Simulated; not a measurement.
# Manganese, diamond under PBE: ground state and equation of state, part 2 of 3

The plan for manganese in the diamond structure: relax it, solve it on a dense k-mesh, switch on spin-orbit coupling, then scale the cell to 7 volumes from 88 to 112 % of the relaxed one and try a fit of the equation of state. The start is ferromagnetic. The k-meshes are 11×11×11 for the relaxation; 18×18×18 for the dense run; 11×11×11 for spin-orbit coupling; 12×12×12 for the volumes.

DFT, PBE, plane waves (420 eV) with PAW, scalar-relativistic. The steps go on from the part before.

**4. A two-component run at the same geometry**

Input file input.yaml:

```yaml
crystal:
  lattice:
    - [0.0, 2.4757615542, 2.4757615542]
    - [2.4757615542, 0.0, 2.4757615542]
    - [2.4757615542, 2.4757615542, 0.0]
  atoms:
    - { symbol: Mn, position: [0.125, 0.125, 0.125], spin: 1.509, spin_axis: [0, 0, 1] }
    - { symbol: Mn, position: [0.875, 0.875, 0.875], spin: -1.509, spin_axis: [0, 0, 1] }
hamiltonian:
  xc: pbe
  pseudopotentials:
    kind: paw_fr
    paw:
      Mn: "pseudopotentials/Mn.paw"
basis:
  ecutwfc: 420
  fft_grid_basis: typed
kpoints:
  mp_grid: { grid: [11, 11, 11], shift: [0, 0, 0] }
magnetization:
  noncollinear: true
  spin_orbit: true
scf:
  occupations: { method: fermi_dirac, width: 0.05 }
output:
  write_density: true
  write_potential: true
  elf: true
  volumetric_format: npy
```

Launch:

```bash
$ dft run input.yaml --threads 1 --pin off --max-ram 3584MiB --backend cpu --events-out ev --progress --plain --runs-dir out
```

Standard output:

```text
Engine: dft, x86_64-unknown-linux-gnu
Pseudopotentials: kind: paw_fr
Pseudopotential: Mn, paw_fr, valence charge 15, recommended cutoff 420 eV (normal), <dir>
Functional definition: PBE
  parameter kappa = 0.804
  parameter beta = 0.06672455060314922
  exchange = pbe_x(kappa = kappa, mu = beta*pi^2/3)
  correlation = pbe_c(beta = beta)
Crystal: 2 atoms, lattice volume = 30.350 Å³
Basis set: ecut = 420 eV, 609 PW (Γ)
Bands: 38, of which v1, the nominal top of the filled ones, is band 30 counted from 1 (29 counted from 0)
Symmetry: 8 space group operations + 8 with time reversal
Magnetic group: BNS 141.556 (UNI 1216), of the structure as read, at distance tolerance 3.1e-5 Å
k-points: 201 of 1331
Projection manifold: j_resolved (fully-relativistic pseudo-atomic orbitals)
Non-local potential: Mn, projectors of the file, l = 0: 3, l = 1: 4, l = 2: 6, l = 3: 2
PAW form: soft (Blöchl's): semilocal exchange-correlation on the pseudo side does not see the compensation charge
PAW one-centre angular grid: Mn, 590 points (default); XC on 64 Gauss nodes
Initial density: superposition of atomic densities (chi_scale 0.1, normalization cell)
Starting moments: Σ|m| = 3.018 μB on 2 of 2 sites
Initial wavefunctions: pseudopotential atomic-orbital guess
Functional: x = pbe(κ = 0.804, μ = 0.2195149727645171), c = pbe(β = 0.06672455060314922)
iter 1 solved again at ethr=2.44e-3 eV; its pass at ethr=3.10e-3 eV (dr2=7.32e-1 eV) is discarded
SCF iter   1: F=—  HF=-7795.422333 eV  |F-HF|=—  |Δ(HF+E_count)|=         —  Δρ=5.44e-2  dr2=7.27e-1  dr2_m=3.37e-2  ethr=2.44e-3  |M|=7.80e-18 ∫|m|=2.74e0 μB  |m|>n=0.0e0 m-floor=0.0e0 τ_xc=0.0e0 mc-row=0.0e0  β_m=1.00  ⟨swp⟩=1.0  Hψ=46080  notcnv=0
preconditioner: auto → Kerker (q_TF=auto, 2.723 Å⁻¹)  [metal: Δε(μ)=0.016 eV  Ē_g=3.496 eV  σ=0.050 eV  W_gap=0.08  n_scr=14 (ndim 8)  ℏωp=25.2 eV  f_vac=0.000  D(μ)=0.81/eV (n_scr^D=0)]
spin=Noncollinear: Kerker preconditioning applied to the charge; magnetization (m_x, m_y, m_z) channels mix plain (no charge-response kernel on spin).
SCF iter   2: F=—  HF=-7795.423122 eV  |F-HF|=—  |Δ(HF+E_count)|=   7.89e-4  Δρ=4.28e-2  dr2=4.70e-1  dr2_m=8.48e-3  ethr=2.42e-3  |M|=1.35e-15 ∫|m|=2.88e0 μB  |m|>n=0.0e0 m-floor=0.0e0 τ_xc=9.1e-4 mc-row=0.0e0  β_m=1.00  ⟨swp⟩=2.0  Hψ=8966  notcnv=0
SCF iter   3: F=—  HF=-7795.279534 eV  |F-HF|=—  |Δ(HF+E_count)|=   1.44e-1  Δρ=8.91e-3  dr2=1.08e-2  dr2_m=4.52e-3  ethr=1.57e-3  |M|=7.16e-16 ∫|m|=2.98e0 μB  |m|>n=0.0e0 m-floor=0.0e0 τ_xc=1.2e-3 mc-row=0.0e0  β_m=1.00  ⟨swp⟩=2.0  Hψ=12072  notcnv=0
SCF iter   4: F=—  HF=-7795.281946 eV  |F-HF|=—  |Δ(HF+E_count)|=   2.41e-3  Δρ=6.94e-3  dr2=6.39e-3  dr2_m=1.71e-3  ethr=3.61e-5  |M|=2.34e-17 ∫|m|=3.03e0 μB  |m|>n=0.0e0 m-floor=0.0e0 τ_xc=1.3e-3 mc-row=0.0e0  β_m=1.00  ⟨swp⟩=2.9  Hψ=14311  notcnv=0  defer=10
SCF iter   5: F=—  HF=-7795.291184 eV  |F-HF|=—  |Δ(HF+E_count)|=   9.24e-3  Δρ=3.76e-3  dr2=5.79e-4  dr2_m=9.83e-4  ethr=2.13e-5  |M|=1.09e-16 ∫|m|=3.08e0 μB  |m|>n=0.0e0 m-floor=0.0e0 τ_xc=1.3e-3 mc-row=0.0e0  β_m=1.00  ⟨swp⟩=2.0  Hψ=15262  notcnv=0  defer=10
SCF iter   6: F=—  HF=-7795.295361 eV  |F-HF|=—  |Δ(HF+E_count)|=   4.18e-3  Δρ=2.69e-3  dr2=2.99e-4  dr2_m=5.04e-4  ethr=1.93e-6  |M|=9.91e-16 ∫|m|=3.11e0 μB  |m|>n=0.0e0 m-floor=0.0e0 τ_xc=1.2e-3 mc-row=0.0e0  β_m=0.30  ⟨swp⟩=2.0  Hψ=15202  notcnv=0  defer=10
Mixer restart at iter 6: flushing history
spin-set hold released at iteration 6 (site moments contracting): the magnetisation degrees of freedom join the quasi-Newton model from the next iteration; the mixer history was flushed
SCF iter   7: F=—  HF=-7795.298847 eV  |F-HF|=—  |Δ(HF+E_count)|=   3.49e-3  Δρ=3.68e-3  dr2=1.76e-4  dr2_m=9.39e-4  ethr=9.98e-7  |M|=1.29e-16 ∫|m|=3.12e0 μB  |m|>n=0.0e0 m-floor=0.0e0 τ_xc=1.2e-3 mc-row=0.0e0  β_m=0.57  ⟨swp⟩=2.0  Hψ=11584  notcnv=0  defer=10
SCF iter   8: F=—  HF=-7795.303747 eV  |F-HF|=—  |Δ(HF+E_count)|=   4.90e-3  Δρ=5.20e-3  dr2=1.66e-4  dr2_m=1.88e-3  ethr=5.87e-7  |M|=5.64e-16 ∫|m|=3.20e0 μB  |m|>n=0.0e0 m-floor=0.0e0 τ_xc=1.1e-3 mc-row=0.0e0  β_m=0.82  ⟨swp⟩=2.0  Hψ=15268  notcnv=0  defer=14
SCF iter   9: F=—  HF=-7795.304686 eV  |F-HF|=—  |Δ(HF+E_count)|=   9.39e-4  Δρ=3.22e-3  dr2=4.68e-4  dr2_m=7.23e-4  ethr=5.55e-7  |M|=2.46e-16 ∫|m|=3.26e0 μB  |m|>n=0.0e0 m-floor=0.0e0 τ_xc=1.1e-3 mc-row=0.0e0  β_m=0.45  ⟨swp⟩=2.1  Hψ=15459  notcnv=0  defer=40
SCF iter  10: F=—  HF=-7795.305066 eV  |F-HF|=—  |Δ(HF+E_count)|=   3.80e-4  Δρ=1.68e-3  dr2=1.25e-4  dr2_m=1.96e-4  ethr=5.55e-7  |M|=3.57e-16 ∫|m|=3.32e0 μB  |m|>n=0.0e0 m-floor=0.0e0 τ_xc=1.2e-3 mc-row=0.0e0  β_m=0.96  ⟨swp⟩=2.0  Hψ=12876  notcnv=0  defer=40
SCF iter  11: F=—  HF=-7795.305286 eV  |F-HF|=—  |Δ(HF+E_count)|=   2.20e-4  Δρ=5.83e-4  dr2=8.00e-5  dr2_m=5.46e-6  ethr=4.15e-7  |M|=1.08e-15 ∫|m|=3.38e0 μB  |m|>n=0.0e0 m-floor=0.0e0 τ_xc=1.2e-3 mc-row=0.0e0  β_m=0.98  ⟨swp⟩=2.3  Hψ=12394  notcnv=0  defer=40
SCF iter  12: F=—  HF=-7795.305272 eV  |F-HF|=—  |Δ(HF+E_count)|=   1.37e-5  Δρ=1.47e-4  dr2=3.47e-6  dr2_m=3.05e-7  ethr=2.67e-7  |M|=1.30e-15 ∫|m|=3.38e0 μB  |m|>n=0.0e0 m-floor=0.0e0 τ_xc=1.2e-3 mc-row=0.0e0  β_m=0.99  ⟨swp⟩=2.2  Hψ=11972  notcnv=0  defer=40
SCF iter  13: F=—  HF=-7795.305272 eV  |F-HF|=—  |Δ(HF+E_count)|=   5.30e-9  Δρ=1.73e-5  dr2=6.59e-8  dr2_m=2.08e-8  ethr=3.33e-10  |M|=5.13e-16 ∫|m|=3.38e0 μB  |m|>n=0.0e0 m-floor=0.0e0 τ_xc=1.2e-3 mc-row=0.0e0  β_m=0.99  ⟨swp⟩=3.5  Hψ=28791  notcnv=0
SCF iter  14: F=-7795.305273 eV  HF=-7795.305273 eV  |F-HF|=4.50e-9  |Δ(HF+E_count)|=   4.97e-8  Δρ=4.95e-6  dr2=9.49e-9  dr2_m=4.97e-11  ethr=2.20e-10  |M|=3.51e-16 ∫|m|=3.38e0 μB  |m|>n=0.0e0 m-floor=0.0e0 τ_xc=1.2e-3 mc-row=0.0e0  ⟨swp⟩=2.9  Hψ=16613  notcnv=0
SCF 1 converged in 14 iterations: F = -7795.305273 eV  dr2 = 9.49e-9
SCF converged after 14 iterations
Magnetization: |M| = 0.0000 μB,  M = (+0.0000, -0.0000, +0.0000) μB
Absolute magnetization: 3.3812 μB (∫|m|, with the PAW one-centre terms)
  site 0: m = (+0.0000, +0.0000, +1.5032) μB, |m| = 1.5032 μB  (R = 0.88 Å)
  site 1: m = (-0.0000, -0.0000, -1.5032) μB, |m| = 1.5032 μB  (R = 0.88 Å)
Free energy (F): -7795.305273 eV
Harris-Foulkes:  -7795.305273 eV  (|F-HF|=4.50e-9)
Internal energy: -7795.300253 eV  (E = F + TS)
E sigma→0 (E₀):  -7795.302763 eV
Entropy (-TS):   -0.005020 eV (-2.510 meV/atom)
Fermi energy:    13.397829 eV
--- Per-component energies (eV) ---
  E_band       = -519.382025
  E_kinetic    = 617.189626
  E_local      = -4356.552915  (includes V_loc(G=0)·N_el)
  E_nonlocal   = 484.442498
  E_hartree    = 1813.564606
  E_xc         = -228.233808
  E_vxc        = -292.192451  (∫ρ·V_xc dr)
  E_paw        = -2600.977426  (= ΣΔE_a)
  E_vpaw       = -599.405197  (= ΣTr[D̂ρ^β])
  E_aug_tail   = -0.000019  (compensation charges beyond the density's cutoff)
  E_ewald      = -3524.732813
  E_smearing   = -0.005020  (= −TS)
  E_closure    = 0.000000  (closes the sum)
  Σ components = -7795.305273   (vs F -7795.305273, Δ=0.00e0)
--- Band table (eV; the first three rows and the last of 201) ---
  k-point 0: bands = ["-66.5385", "-66.5385", "-64.7142", "-64.7142", "-36.0012", "-36.0012", "-35.4893", "-35.4893", "-34.9566", "-34.9566", "-33.8315", "-33.8315", "-33.2873", "-33.2873", "-33.0887", "-33.0887", "6.9156", "6.9156", "10.7807", "10.7807", "10.7815", "10.7815", "11.1432", "11.1432", "11.1468", "11.1468", "11.1742", "11.1742", "13.6174", "13.6174", "13.6177", "13.6177", "13.6468", "13.6468", "15.4949", "15.4949", "15.4950", "15.4950"]
  k-point 1: bands = ["-66.5366", "-66.5366", "-64.7162", "-64.7162", "-35.9989", "-35.9989", "-35.4974", "-35.4974", "-34.9586", "-34.9586", "-33.8229", "-33.8229", "-33.2906", "-33.2906", "-33.0869", "-33.0869", "7.0836", "7.0836", "10.6982", "10.6982", "10.7091", "10.7091", "11.1569", "11.1569", "11.2583", "11.2583", "11.2830", "11.2830", "13.5162", "13.5162", "13.6184", "13.6184", "13.6383", "13.6383", "15.4864", "15.4864", "15.4905", "15.4905"]
  k-point 2: bands = ["-66.5313", "-66.5313", "-64.7218", "-64.7218", "-35.9928", "-35.9928", "-35.5191", "-35.5191", "-34.9643", "-34.9643", "-33.7995", "-33.7995", "-33.3006", "-33.3006", "-33.0819", "-33.0819", "7.5716", "7.5716", "10.6118", "10.6118", "10.6259", "10.6259", "11.1835", "11.1835", "11.4190", "11.4190", "11.4478", "11.4478", "13.2124", "13.2124", "13.6525", "13.6525", "13.6701", "13.6701", "15.4601", "15.4601", "15.4674", "15.4674"]
  k-point 200: bands = ["-66.5051", "-66.5051", "-64.7491", "-64.7491", "-35.9880", "-35.9880", "-35.6321", "-35.6321", "-34.8876", "-34.8876", "-33.8217", "-33.8217", "-33.3235", "-33.3235", "-33.0186", "-33.0186", "9.8662", "9.8662", "9.9958", "9.9958", "11.3035", "11.3035", "11.6178", "11.6178", "11.8392", "11.8392", "12.4298", "12.4298", "12.8658", "12.8658", "13.4506", "13.4506", "15.4767", "15.4767", "15.6214", "15.6214", "16.3384", "16.3384"]
```

Run time: 2.6 min. Hardware: 1 thread of Intel Xeon Platinum 8259CL at 2.50GHz (Skylake/Cascade Lake), shared host; peak memory 0.78 GiB.

With and without spin-orbit coupling:

```csv
,scalar-relativistic,with spin-orbit coupling
k-mesh,18×18×18,11×11×11
gap on the mesh,none (levels filled in part),none (levels filled in part)
magnetic state,antiferromagnetic,antiferromagnetic
```

The meshes differ, so small differences between the columns need not come from spin-orbit coupling.

Axes a, b and c in the maps are those of this run's conventional cell (a, b, c = 4.952, 4.952, 4.952 Å).

Density in a lattice plane of the grid's cell (edges 4.95 and 4.95 Å, at 0.125 of the third edge), which holds Mn.

Ten even steps from ' ' (0.07 e/Å³) to '@' (23.60 e/Å³):
```
                                                
                                                
                                                
                                                
                            ......              
                          ::==++==::            
                        ..==%%@@%%==..          
                        ..--##@@##==..          
                          ::==++==::            
                            ......              
                                                
                                                
                                                
                                                
    ......                                      
  ::==++==::                                    
..==%%@@%%==..                                  
..--##@@##==..                                  
  ::==++==::                                    
    ......                                      
```
Columns run along the first of these edges and rows up along the second, over one cell in 24 and 20 even steps from the bottom left corner. Atoms in the plane (fractional): Mn at (0.12, 0.12), Mn at (0.62, 0.62).

ELF in the same plane.

Ten even steps from ' ' (0.14) to '@' (0.88):
```
..          ....::..........................::..
....      ....................................::
..::......::..........::....      ....::........
....................::....          ....::......
  ..........  ....::..  ..::------::..  ..::....
..          ........    ::++##%%##++::    ......
..          ........    --##@@@@@@##--    ......
..          ........    --##@@@@@@##--    ......
..          ........    ::++##%%##++::    ......
    ........  ....::..    ::------::..  ..::....
....................::....          ....::......
......................::....      ..............
....      ....::..........::......::..........::
..          ....::..........................::..
..::------::..  ..::....  ..........  ....::..  
::++##%%##++::    ........          ........    
--##@@@@@@##--    ........          ........    
--##@@@@@@##--    ........          ........    
::++##%%##++::    ........          ........    
  ::------::..  ..::....    ........  ....::..  
```
Columns run along the first of these edges and rows up along the second, over one cell in 24 and 20 even steps from the bottom left corner. Atoms in the plane (fractional): Mn at (0.12, 0.12), Mn at (0.62, 0.62).

Both are smooth fields of the valence electrons: close to the nuclei they are not physical.

**5. At 88 % of the relaxed volume**

Input file input.yaml:

```yaml
crystal:
  lattice:
    - [0.0, 2.3724826144, 2.3724826144]
    - [2.3724826144, 0.0, 2.3724826144]
    - [2.3724826144, 2.3724826144, 0.0]
  atoms:
    - { symbol: Mn, position: [0.125, 0.125, 0.125], spin: 1.509 }
    - { symbol: Mn, position: [0.875, 0.875, 0.875], spin: -1.509 }
hamiltonian:
  xc: pbe
  pseudopotentials:
    kind: paw
    paw:
      Mn: "pseudopotentials/Mn.paw"
basis:
  ecutwfc: 420
  fft_grid_basis: typed
kpoints:
  mp_grid: { grid: [12, 12, 12], shift: [0, 0, 0] }
magnetization:
  spin_polarized: true
scf:
  occupations: { method: fermi_dirac, width: 0.05 }
  lower_state_search: "off"
output:
  stress: true
```

Launch:

```bash
$ dft run input.yaml --threads 1 --pin off --max-ram 3584MiB --backend cpu --events-out ev --progress --plain --runs-dir out
```

Standard output, shortened:

```text
[...]
[... 3 set-up lines as earlier in the session ...]
[...]
Crystal: 2 atoms, lattice volume = 26.708 Å³
Basis set: ecut = 420 eV, 531 PW (Γ)
Bands: 21, of which v1, the nominal top of the filled ones, is band 15 counted from 1 (14 counted from 0)
Symmetry: 24 space group operations
[...]
Per-site moments (μB) at R_I (Å): [(0.6821181111590452, 0.8475349633192696), (-0.6821177044525456, 0.8475349633192696)]
Free energy (F): -7794.621623 eV
[...]
E sigma→0 (E₀):  -7794.616508 eV
Entropy (-TS):   -0.010229 eV (-5.115 meV/atom)
Fermi energy:    15.478091 eV
[...]
--- Stress (GPa, compression-positive) ---
       26.691446      -0.000000       0.000000
       -0.000000      26.691446      -0.000000
        0.000000      -0.000000      26.691446
  P = ⅓ Tr σ = 26.6914 GPa (266.914 kbar)
```

Wall time 28 s (1 thread of Intel Xeon Platinum 8259CL at 2.50GHz (Skylake/Cascade Lake), shared host); peak memory 0.46 GiB.

[end of part 2 of 3]
